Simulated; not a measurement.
# 1T monolayer ZrS2, cell of 3 atoms

Aim: the perfect cell at several levels of theory (PBEsol, HSE06 and r²SCAN), as the reference that defects and stacks are counted from.

All numbers are computed with an electronic-structure code (PAW, plane waves).

### 1 Starting point

3 atoms (1 Zr, 2 S); a = 3.633 Å, b = 3.633 Å, c = 18.000 Å, α = 90.00°, β = 90.00°, γ = 120.00°.

Steps to follow: (2) PBEsol single point at a 9×9×1 mesh, on 1 × NVIDIA GB300 with 8 threads of Arm Neoverse-V2; (3) HSE06 single point at a 9×9×1 mesh, on 1 × NVIDIA GB300 with 8 threads of Arm Neoverse-V2; (4) r²SCAN single point at a 9×9×1 mesh, on 1 × NVIDIA GB300 with 8 threads of Arm Neoverse-V2.

As a file:

```cif
data_structure
_symmetry_space_group_name_H-M 'P 1'
_symmetry_Int_Tables_number 1
_cell_length_a 3.6328
_cell_length_b 3.6328
_cell_length_c 18.0000
_cell_angle_alpha 90.000
_cell_angle_beta 90.000
_cell_angle_gamma 120.000
_cell_volume 205.72
loop_
_atom_site_label
_atom_site_type_symbol
_atom_site_fract_x
_atom_site_fract_y
_atom_site_fract_z
_atom_site_occupancy
Zr1 Zr 0.00000 0.00000 0.50000 1
S1 S 0.33333 0.66667 0.58045 1
S2 S 0.66667 0.33333 0.41955 1
```

### 2 PBEsol single point

in.yaml reads:

```yaml
crystal:
  lattice:
    - [3.632754, 0.000000, 0.000000]
    - [-1.816377, 3.146057, 0.000000]
    - [0.000000, 0.000000, 18.000000]
  atoms:
    - { symbol: Zr, position: [0.000000, 0.000000, 0.500000] }
    - { symbol: S, position: [0.333333, 0.666667, 0.580453] }
    - { symbol: S, position: [0.666667, 0.333333, 0.419547] }
kpoints:
  mp_grid: { grid: [9, 9, 1] }
  band_path: { path: [VBM, CBM], npoints: 2 }
hamiltonian:
  xc: pbesol
scf:
  occupations: { method: fermi_dirac, width: 0.01 }
output:
  forces: true
  eigenvalues: true
  stress: true
  populations: true
```

### 3 HSE06 single point

in.yaml, as its differences from that of step 2:

```diff
@@ -13,3 +13,3 @@
 hamiltonian:
-  xc: pbesol
+  xc: hse06
 scf:
@@ -19,3 +19,2 @@
   eigenvalues: true
-  stress: true
   populations: true
```

### 4 r²SCAN on the same atoms

in.yaml, as its differences from that of step 3:

```diff
@@ -13,3 +13,3 @@
 hamiltonian:
-  xc: hse06
+  xc: r2scan
 scf:
```

Q: Predict the outcome of this session. Wanted: for each run, top filled to lowest empty; gap over the zone; energy; pressure.

The runs gave:

| level | time | top filled to lowest empty (eV) | gap over the zone (eV) | energy (eV/atom) | pressure (GPa) |
| --- | --- | --- | --- | --- | --- |
| PBEsol | 2.1 s (GPU) | 1.06 | 1.04 | -1967.7044 | 0.00 |
| HSE06 | 26 s (GPU) | 1.94 | 1.91 | -1998.7654 | - |
| r²SCAN | 3.1 s (GPU) | 1.46 | 1.44 | -2003.9906 | - |

**In words.** At the same k points, PBEsol gives a spacing 0.88 eV smaller and r²SCAN gives a spacing 0.48 eV smaller than the 1.94 eV of HSE06. The price of HSE06 is about 12 times the time of PBEsol here.
